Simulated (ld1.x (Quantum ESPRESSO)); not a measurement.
# A PAW potential for Ac, from input to tests

Do these settings give a usable potential? It is generated, then checked for transferability, scattering, ghosts and hardness.

Program: ld1.x (Quantum ESPRESSO) 7.5. Reference atom: LDA (PZ), scalar-relativistic, spherical and spin-unpolarised. All values are calculated.

1 further run of the same task is left out (set aside as unsound or not needed).

## (1) Starting point

The settings as typed:

```json
{
  "element": "actinium (Ac, Z = 89)",
  "type": "PAW",
  "frozen core": "[Xe] 4f14 5d10",
  "valence charge": "11",
  "reference configuration": "6s2 6p6 6d1 7s2 7p0",
  "partial waves": "6s (bound): rcut 2.15, rcutus 2.90 bohr; 7s (bound): rcut 2.15, rcutus 2.90 bohr; 6p (bound): rcut 2.55, rcutus 3.20 bohr; 7p (bound, empty): rcut 2.55, rcutus 3.20 bohr; 6d (bound): rcut 4.25, rcutus 4.60 bohr; 6d channel at 3.1 Ry: rcut 4.25, rcutus 4.60 bohr; 5f channel at 0.1 Ry: rcut 3.20, rcutus 4.20 bohr; 5f channel at 1.2 Ry: rcut 3.20, rcutus 4.20 bohr",
  "local potential": "all-electron potential smoothed inside 2.80 bohr (lloc = -1)",
  "core correction": "Bessel-smoothed model core inside 2.55 bohr",
  "augmentation charge": "PSQ, radius 1.80 bohr"
}
```

## (2) Generating the potential

Ac.in

```
 &input
   title='Ac', zed=89., rel=1, dft='PZ', iswitch=3,
   config='[Rn] 5f-2 6d1 7s2 7p0',
   nld=4, rlderiv=5.00, eminld=-5.0, emaxld=5.0, deld=0.02
 /
 &inputp
   pseudotype=3, lpaw=.true., tm=.true., lloc=-1, rcloc=2.80,
   nlcc=.true., new_core_ps=.true., rcore=2.55,
   which_augfun='PSQ', rmatch_augfun=1.80,
   file_pseudopw='Ac.UPF', file_wfcaegen='ae.wfc', file_wfcncgen='nc.wfc', file_beta='beta', file_chi='chi', file_wfcusgen='us.wfc'
 /
8
6S  1  0   2.00   0.00  2.15  2.90  0.0
7S  2  0   2.00   0.00  2.15  2.90  0.0
6P  2  1   6.00   0.00  2.55  3.20  0.0
7P  3  1   0.00   0.00  2.55  3.20  0.0
6D  3  2   1.00   0.00  4.25  4.60  0.0
6D  3  2   0.00   3.10  4.25  4.60  0.0
5F  4  3  -2.00   0.10  3.20  4.20  0.0
5F  4  3  -2.00   1.20  3.20  4.20  0.0
 &test
   configts(1)='6s2 6p6 6d1 7s2 7p0'
 /
```

Command:

```console
$ ld1.x < Ac.in > Ac.out
```

Output in Ac.out (without the banner and most projector matrices):

```text
     Program LD1 v.7.5
     --------------------------- All-electron run ----------------------------

     Ac
     scalar relativistic calculation

     atomic number is 89.00
     dft =PZ   lsd =0 sic =0 latt =0  beta=0.20 tr2=1.0E-14
     Exchange-correlation= PZ
                           (   1   1   0   0   0   0   0)
     mesh =1289 r(mesh) = 100.62127 a.u. xmin = -7.00 dx = 0.01250
     1 Ry =  13.60569312 eV, c = 137.03599908

     n l     nl                  e(Ry)          e(Ha)          e(eV)
     1 0     1S 1( 2.00)     -7867.5892     -3933.7946   -107044.0048
     2 0     2S 1( 2.00)     -1452.5068      -726.2534    -19762.3619
     2 1     2P 1( 6.00)     -1219.6429      -609.8214    -16594.0869
     3 0     3S 1( 2.00)      -362.1820      -181.0910     -4927.7370
     3 1     3P 1( 6.00)      -297.0093      -148.5046     -4041.0167
     4 0     4S 1( 2.00)       -89.9274       -44.9637     -1223.5252
     4 1     4P 1( 6.00)       -68.6173       -34.3086      -933.5854
     3 2     3D 1(10.00)      -237.6322      -118.8161     -3233.1507
     5 0     5S 1( 2.00)       -19.3205        -9.6602      -262.8685
     5 1     5P 1( 6.00)       -12.8697        -6.4348      -175.1008
     4 2     4D 1(10.00)       -46.2303       -23.1151      -628.9950
     6 0     6S 1( 2.00)        -3.0004        -1.5002       -40.8226
     5 2     5D 1(10.00)        -5.8927        -2.9463       -80.1742
     4 3     4F 1(14.00)       -22.1274       -11.0637      -301.0584
     6 1     6P 1( 6.00)        -1.4882        -0.7441       -20.2485
     6 2     6D 1( 1.00)        -0.1748        -0.0874        -2.3778
     7 0     7S 1( 2.00)        -0.3006        -0.1503        -4.0903
     7 1     7P 1( 0.00)        -0.0920        -0.0460        -1.2520

     final scf error:  5.7E-15 reached in  36 iterations

     Etot =  -51381.641982 Ry,  -25690.820991 Ha, -699082.852966 eV

     Ekin =   59686.520879 Ry,   29843.260440 Ha,  812076.486660 eV
     Encl = -129474.470707 Ry,  -64737.235354 Ha,-1761589.915703 eV
     Eh   =   19269.990523 Ry,    9634.995261 Ha,  262181.577533 eV
     Exc  =    -863.682677 Ry,    -431.841338 Ha,  -11751.001456 eV

     normalization and overlap integrals

     s(1S/1S) =  1.000000  <r> =   0.0143  <r2> =    0.0003  r(max) =   0.0086
     s(2S/2S) =  1.000000  <r> =   0.0602  <r2> =    0.0043  r(max) =   0.0510
     s(2P/2P) =  1.000000  <r> =   0.0556  <r2> =    0.0038  r(max) =   0.0428
     s(3S/3S) =  1.000000  <r> =   0.1553  <r2> =    0.0276  r(max) =   0.1439
     s(3P/3P) =  1.000000  <r> =   0.1588  <r2> =    0.0293  r(max) =   0.1457
     s(4S/4S) =  1.000000  <r> =   0.3378  <r2> =    0.1288  r(max) =   0.3203
     s(4P/4P) =  1.000000  <r> =   0.3628  <r2> =    0.1494  r(max) =   0.3409
     s(3D/3D) =  1.000000  <r> =   0.1443  <r2> =    0.0243  r(max) =   0.1193
     s(5S/5S) =  1.000000  <r> =   0.7135  <r2> =    0.5691  r(max) =   0.6696
     s(5P/5P) =  1.000000  <r> =   0.8046  <r2> =    0.7268  r(max) =   0.7493
     s(4D/4D) =  1.000000  <r> =   0.3775  <r2> =    0.1641  r(max) =   0.3452
     s(6S/6S) =  1.000000  <r> =   1.5965  <r2> =    2.8481  r(max) =   1.4533
     s(5D/5D) =  1.000000  <r> =   0.9611  <r2> =    1.0507  r(max) =   0.8597
     s(4F/4F) =  1.000000  <r> =   0.3788  <r2> =    0.1688  r(max) =   0.3009
     s(6P/6P) =  1.000000  <r> =   1.9754  <r2> =    4.3974  r(max) =   1.7531
     s(6D/6D) =  1.000000  <r> =   3.5370  <r2> =   14.9041  r(max) =   2.6482
     s(7S/7S) =  1.000000  <r> =   4.3023  <r2> =   20.8772  r(max) =   3.7112
     s(7P/7P) =  1.000000  <r> =   6.2057  <r2> =   43.8852  r(max) =   5.2011

     ------------------------ End of All-electron run ------------------------

     --------------------- Generating PAW atomic setup --------------------

      Generating local potential from pseudized AE potential:
      Matching radius rcloc =   2.8000

      Local pseudo, rcloc= 2.819 Estimated cut-off energy=     3.14 Ry

      Computing core charge for nlcc:

       r > 2.55 : true rho core
      Core charge pseudized with two Bessel functions
      Integrated core pseudo-charge :   0.88
      Wfc-us  6S rcutus= 2.890  Estimated cut-off energy=     6.90 Ry
      Wfc-us  7S rcutus= 2.890  Estimated cut-off energy=    14.01 Ry
      Wfc-us  6P rcutus= 3.194  Estimated cut-off energy=     8.48 Ry
      Wfc-us  7P rcutus= 3.194  Estimated cut-off energy=    15.72 Ry
      Wfc-us  6D rcutus= 4.648  Estimated cut-off energy=     5.42 Ry
      Wfc-us  6D rcutus= 4.648  Estimated cut-off energy=     9.65 Ry
      Wfc-us  5F rcutus= 4.205  Estimated cut-off energy=    14.69 Ry
      Wfc-us  5F rcutus= 4.205  Estimated cut-off energy=     9.28 Ry

     Required augmentation: PSQ   radius:    1.800000

     Q pseudized with Bessel functions
     Expected ecutrho=     193.7679 due to l1=  3   l2=  3

     Estimated PAW energy = -911.507538 Ryd

     The PAW screened D coefficients
     2.02346     2.40016     0.00000     0.00000     0.00000     0.00000
     0.00000     0.00000
     2.40016     1.61432     0.00000     0.00000     0.00000     0.00000
     0.00000     0.00000
     0.00000     0.00000     0.07521     0.56537     0.00000     0.00000
     0.00000     0.00000
     0.00000     0.00000     0.56537     0.28380     0.00000     0.00000
     0.00000     0.00000
     0.00000     0.00000     0.00000     0.00000    -0.04451     0.06098
     0.00000     0.00000
     0.00000     0.00000     0.00000     0.00000     0.06098     0.39215
     0.00000     0.00000
     0.00000     0.00000     0.00000     0.00000     0.00000     0.00000
    -0.14071     0.09427
     0.00000     0.00000     0.00000     0.00000     0.00000     0.00000
     0.09427     0.11153

     The PAW descreened D coefficients (US)
     0.02314    -0.49843     0.00000     0.00000     0.00000     0.00000
     0.00000     0.00000
    -0.49843    -0.96153     0.00000     0.00000     0.00000     0.00000
     0.00000     0.00000
     0.00000     0.00000     0.53368    -0.28835     0.00000     0.00000
     0.00000     0.00000
     0.00000     0.00000    -0.28835    -0.61971     0.00000     0.00000
     0.00000     0.00000
     0.00000     0.00000     0.00000     0.00000     1.31944     0.57384
     0.00000     0.00000
     0.00000     0.00000     0.00000     0.00000     0.57384     0.81811
     0.00000     0.00000
     0.00000     0.00000     0.00000     0.00000     0.00000     0.00000
     0.85177     0.87297
     0.00000     0.00000     0.00000     0.00000     0.00000     0.00000
     0.87297     0.60423

     ------------------- End of pseudopotential generation -------------------

     [... the all-electron block is printed once more ...]


     Computing logarithmic derivative in   4.97852
     Computing logarithmic derivative in   4.97852
     Computing the partial wave expansion
     R is outside the sphere for l=    0 j= 0.00
     R is outside the sphere for l=    0 j= 0.00
     R is outside the sphere for l=    1 j= 0.00
     R is outside the sphere for l=    1 j= 0.00
     R is outside the sphere for l=    2 j= 0.00
     R is outside the sphere for l=    2 j= 0.00
     R is outside the sphere for l=    3 j= 0.00
     R is outside the sphere for l=    3 j= 0.00

     ---------------------- Testing the pseudopotential ----------------------

     Ac
     scalar relativistic calculation

     atomic number is 89.00   valence charge is 11.00
     dft = SLA  PZ   NOGX NOGC   lsd =0 sic =0 latt =0  beta=0.20 tr2=1.0E-14
     mesh =1289 r(mesh) = 100.62127 xmin = -7.00 dx = 0.01250

     n l     nl             e AE (Ry)        e PS (Ry)    De AE-PS (Ry)
     1 0     6S   1( 2.00)       -3.00040       -3.00037       -0.00003
     2 1     6P   1( 6.00)       -1.48823       -1.48821       -0.00002
     3 2     6D   1( 1.00)       -0.17477       -0.17476       -0.00001
     2 0     7S   1( 2.00)       -0.30063       -0.30063       -0.00001
     3 1     7P   1( 0.00)       -0.09202       -0.09202       -0.00000

     eps = 2.3E-16  iter =  6

     Etot =  -51381.641982 Ry,  -25690.820991 Ha, -699082.852966 eV
     Etotps =  -911.507537 Ry,    -455.753768 Ha,  -12401.691827 eV

     Ekin =     123.394088 Ry,      61.697044 Ha,    1678.862093 eV
     Encl =    -217.253545 Ry,    -108.626773 Ha,   -2955.885066 eV
     Ehrt =      46.034696 Ry,      23.017348 Ha,     626.333943 eV
     Ecxc =    -863.682775 Ry,    -431.841388 Ha,  -11751.002797 eV
     (Ecc =      -0.482660 Ry,      -0.241330 Ha,      -6.566918 eV)

     ---------------------- End of pseudopotential test ----------------------
```

Run time: 2 s. Hardware: 1 thread, shared host. (Generation and the later configuration tests together.)

All-electron and pseudo partial waves u(r) = r·R(r), from the program's wave files:

| r (bohr) | 7s AE | 7s PS |
| --- | --- | --- |
| 0.230 | 0.1046 | 0.2979 |
| 0.460 | -0.1162 | 0.5411 |
| 0.690 | -0.1196 | 0.6883 |
| 0.920 | 0.1094 | 0.7208 |
| 1.150 | 0.2563 | 0.6456 |
| 1.380 | 0.2625 | 0.4900 |
| 1.610 | 0.1717 | 0.2922 |
| 1.840 | 0.0363 | 0.0896 |
| 2.070 | -0.1069 | -0.0907 |
| 2.300 | -0.2373 | -0.2360 |
| 2.530 | -0.3455 | -0.3466 |
| 2.760 | -0.4292 | -0.4293 |
| 2.990 | -0.4893 | -0.4893 |
| 3.220 | -0.5288 | -0.5288 |
| 3.450 | -0.5508 | -0.5508 |
| 3.680 | -0.5587 | -0.5587 |
| 3.910 | -0.5553 | -0.5553 |
| 4.140 | -0.5433 | -0.5433 |
| 4.370 | -0.5248 | -0.5248 |
| 4.600 | -0.5017 | -0.5017 |
| 4.830 | -0.4753 | -0.4753 |
| 5.060 | -0.4470 | -0.4470 |
| 5.290 | -0.4176 | -0.4176 |
| 5.520 | -0.3880 | -0.3880 |
| 5.750 | -0.3588 | -0.3588 |
| 5.980 | -0.3302 | -0.3302 |

## (3) Transferability test

Ac.test.in

```
 &input
   title='Ac', zed=89., rel=1, dft='PZ', iswitch=2,
   config='[Rn] 5f-2 6d1 7s2 7p0'
 /
 &test
   file_pseudo='Ac.UPF', nconf=10,
   configts(1)='6s2 6p6 6d1 7s2 7p0',
   configts(2)='6s2 6p6 6d1 7s1 7p0',
   configts(3)='6s2 6p6 6d1 7s0 7p0',
   configts(4)='6s2 6p6 6d0 7s0 7p0',
   configts(5)='6s2 6p6 6d2 7s0 7p0',
   configts(6)='6s1 6p6 6d1 7s2 7p0',
   configts(7)='6s2 6p6 6d1 7s1 7p1',
   configts(8)='6s2 6p6 6d1 7s0 7p2',
   configts(9)='6s2 6p6 6d1 7s2 7p0', lsdts(9)=1,
   configts(10)='6s2 6p6 6d1 7s1 7p0', lsdts(10)=1
 /
```

Command:

```console
$ ld1.x < Ac.test.in > Ac.test.out
```

Ac.test.out, the pseudopotential blocks:

```text
     ---------------------- Testing the pseudopotential ----------------------

     Ac
     scalar relativistic calculation

     atomic number is 89.00   valence charge is 11.00
     dft =SLA  PZ   NOGX NOGC   lsd =0 sic =0 latt =0  beta=0.20 tr2=1.0E-14
     mesh =1289 r(mesh) = 100.62127 xmin = -7.00 dx = 0.01250

     n l     nl             e AE (Ry)        e PS (Ry)    De AE-PS (Ry)
     1 0     6S   1( 2.00)       -3.00040       -3.00037       -0.00003
     2 1     6P   1( 6.00)       -1.48823       -1.48821       -0.00002
     3 2     6D   1( 1.00)       -0.17477       -0.17476       -0.00001
     2 0     7S   1( 2.00)       -0.30063       -0.30063       -0.00001
     3 1     7P   1( 0.00)       -0.09202       -0.09202       -0.00000

     eps = 2.3E-16  iter =  6

     Etot =  -51381.641982 Ry,  -25690.820991 Ha, -699082.852966 eV
     Etotps =  -911.507537 Ry,    -455.753768 Ha,  -12401.691827 eV

     Ekin =     123.394088 Ry,      61.697044 Ha,    1678.862093 eV
     Encl =    -217.253545 Ry,    -108.626773 Ha,   -2955.885066 eV
     Ehrt =      46.034696 Ry,      23.017348 Ha,     626.333943 eV
     Ecxc =    -863.682775 Ry,    -431.841388 Ha,  -11751.002797 eV
     (Ecc =      -0.482660 Ry,      -0.241330 Ha,      -6.566918 eV)

     ---------------------- End of pseudopotential test ----------------------

     ---------------------- Testing the pseudopotential ----------------------

     Ac
     [...]
     n l     nl             e AE (Ry)        e PS (Ry)    De AE-PS (Ry)
     1 0     6S   1( 2.00)       -3.43027       -3.43075        0.00047
     2 1     6P   1( 6.00)       -1.91477       -1.91524        0.00047
     3 2     6D   1( 1.00)       -0.56182       -0.56225        0.00043
     2 0     7S   1( 1.00)       -0.65621       -0.65644        0.00023
     3 1     7P   1( 0.00)       -0.38850       -0.38865        0.00015

     eps = 4.1E-15  iter = 11

     Etot =  -51381.167268 Ry,  -25690.583634 Ha, -699076.394155 eV
     Etotps =  -911.032619 Ry,    -455.516310 Ha,  -12395.230245 eV
     dEtot_ae =       0.474714 Ry
     dEtot_ps =       0.474918 Ry,   Delta E=      -0.000204 Ry

     [...]
     ---------------------- End of pseudopotential test ----------------------

     ---------------------- Testing the pseudopotential ----------------------

     Ac
     [...]
     n l     nl             e AE (Ry)        e PS (Ry)    De AE-PS (Ry)
     1 0     6S   1( 2.00)       -3.92528       -3.92624        0.00096
     2 1     6P   1( 6.00)       -2.40249       -2.40350        0.00102
     3 2     6D   1( 1.00)       -0.99674       -0.99732        0.00058
     2 0     7S   1( 0.00)       -1.04042       -1.04128        0.00086
     3 1     7P   1( 0.00)       -0.71172       -0.71257        0.00085

     eps = 3.1E-15  iter = 12

     Etot =  -51380.320055 Ry,  -25690.160028 Ha, -699064.867234 eV
     Etotps =  -910.184715 Ry,    -455.092357 Ha,  -12383.693914 eV
     dEtot_ae =       1.321927 Ry
     dEtot_ps =       1.322822 Ry,   Delta E=      -0.000895 Ry

     [...]
     ---------------------- End of pseudopotential test ----------------------
```

7 tests gave no usable energy difference (6s2 6p6 6d0 7s0 7p0; 6s2 6p6 6d2 7s0 7p0; 6s1 6p6 6d1 7s2 7p0; 6s2 6p6 6d1 7s1 7p1; others); the test run stopped with "negative rho".

Energies count from the reference configuration 6s2 6p6 6d1 7s2 7p0; the error is all-electron less pseudo.

| valence configuration | charge | ΔE all-electron (eV) | error AE − PS (meV) |
| --- | --- | --- | --- |
| 6s2 6p6 6d1 7s1 7p0 | +1 | 6.459 | -2.8 |
| 6s2 6p6 6d1 7s0 7p0 | +2 | 17.986 | -12 |

## (4) Logarithmic derivatives

Taken from the files of the generation run. The phase is arctan(r·u′/u) with u = r·R, unwrapped, with energies in Ry. A pole is an energy at which the radial function vanishes at the test radius. The pseudo phase is shifted by a multiple of π to meet the all-electron one at the reference energy. Levels narrower than the energy grid can be missing from the poles. The last column is the largest difference on the grid between −1 and +1 Ry.

```tsv
channel	radius (bohr)	reference (Ry)	poles AE	poles PS	window around the reference with phases within 0.05 rad (Ry)	largest difference near zero (rad)
s	4.98	-0.30	0.06, 2.47	0.06, 2.48	below 3.9	0.003
d	4.98	-0.17	-0.03, 1.78, 4.74	-0.03, 1.77, 4.47	below 0.6	0.127
f	4.98	0.10	0.02, 1.34, 3.58	0.03, 1.34	0.0 to 0.4	0.190
```

Phases (rad) along the scan:

| E (Ry) | f AE | f PS | d AE | d PS |
| --- | --- | --- | --- | --- |
| -5.00 | 1.482 | 1.483 | 1.480 | 1.480 |
| -4.48 | 1.478 | 1.478 | 1.475 | 1.475 |
| -3.96 | 1.472 | 1.472 | 1.468 | 1.469 |
| -3.44 | 1.465 | 1.466 | 1.461 | 1.461 |
| -2.92 | 1.457 | 1.457 | 1.451 | 1.451 |
| -2.40 | 1.446 | 1.446 | 1.438 | 1.438 |
| -1.88 | 1.431 | 1.432 | 1.419 | 1.420 |
| -1.36 | 1.409 | 1.412 | 1.390 | 1.390 |
| -0.84 | 1.372 | 1.378 | 1.327 | 1.329 |
| -0.32 | 1.282 | 1.302 | 0.861 | 0.866 |
| 0.20 | -1.934 | -1.924 | -1.771 | -1.764 |
| 0.72 | -4.084 | -4.001 | -3.004 | -2.877 |
| 1.24 | -4.677 | -4.677 | -4.552 | -4.548 |
| 1.76 | -4.847 | -4.818 | -4.709 | -4.710 |
| 2.28 | -5.757 | -4.995 | -4.806 | -4.808 |
| 2.80 | -7.684 | -6.018 | -5.024 | -5.027 |
| 3.32 | -7.818 | -7.509 | -7.375 | -7.380 |
| 3.84 | -7.885 | -7.702 | -7.742 | -7.752 |
| 4.36 | -7.965 | -7.771 | -7.820 | -7.840 |
| 4.88 | -8.302 | -7.809 | -7.865 | -7.918 |

## (5) Cutoff and ghost test in a Bessel basis

A separate test, outside the generator: the pseudo-atom's Hamiltonian at the reference potential is diagonalised in spherical Bessel functions j_l(qr) that vanish at 20 bohr, with q² up to the cutoff.

No cutoffs are read. The overlap operator is not positive in p (lowest eigenvalue -0.120), so the test is not defined there. The ghost test is not conclusive.

## (6) Results

| quantity | value |
| --- | --- |
| cutoffs | not determined |
| bound ghosts | not determined |
| largest test error (AE − PS) | -12 meV, for 6s2 6p6 6d1 7s0 7p0 (7 tests unsolved) |
| largest phase difference near zero energy, channels read | 0.190 rad |
| lowest eigenvalue of the overlap (Bessel basis) | -0.120 (p) |
| density cutoff estimated by the generator | 194 Ry |

What this shows: The overlap operator is not positive definite in p, so a plane-wave run would break down once the basis is large enough. By total energies transferability is good where solved: the largest error is 12 meV on 18.0 eV, for 6s2 6p6 6d1 7s0 7p0. The test run broke off, so later configurations gave nothing; the verdict rests on few tests. No cutoffs are read. Ghosts could not be judged. Of the channels read, f scatters worst near zero energy, by up to 0.19 rad.
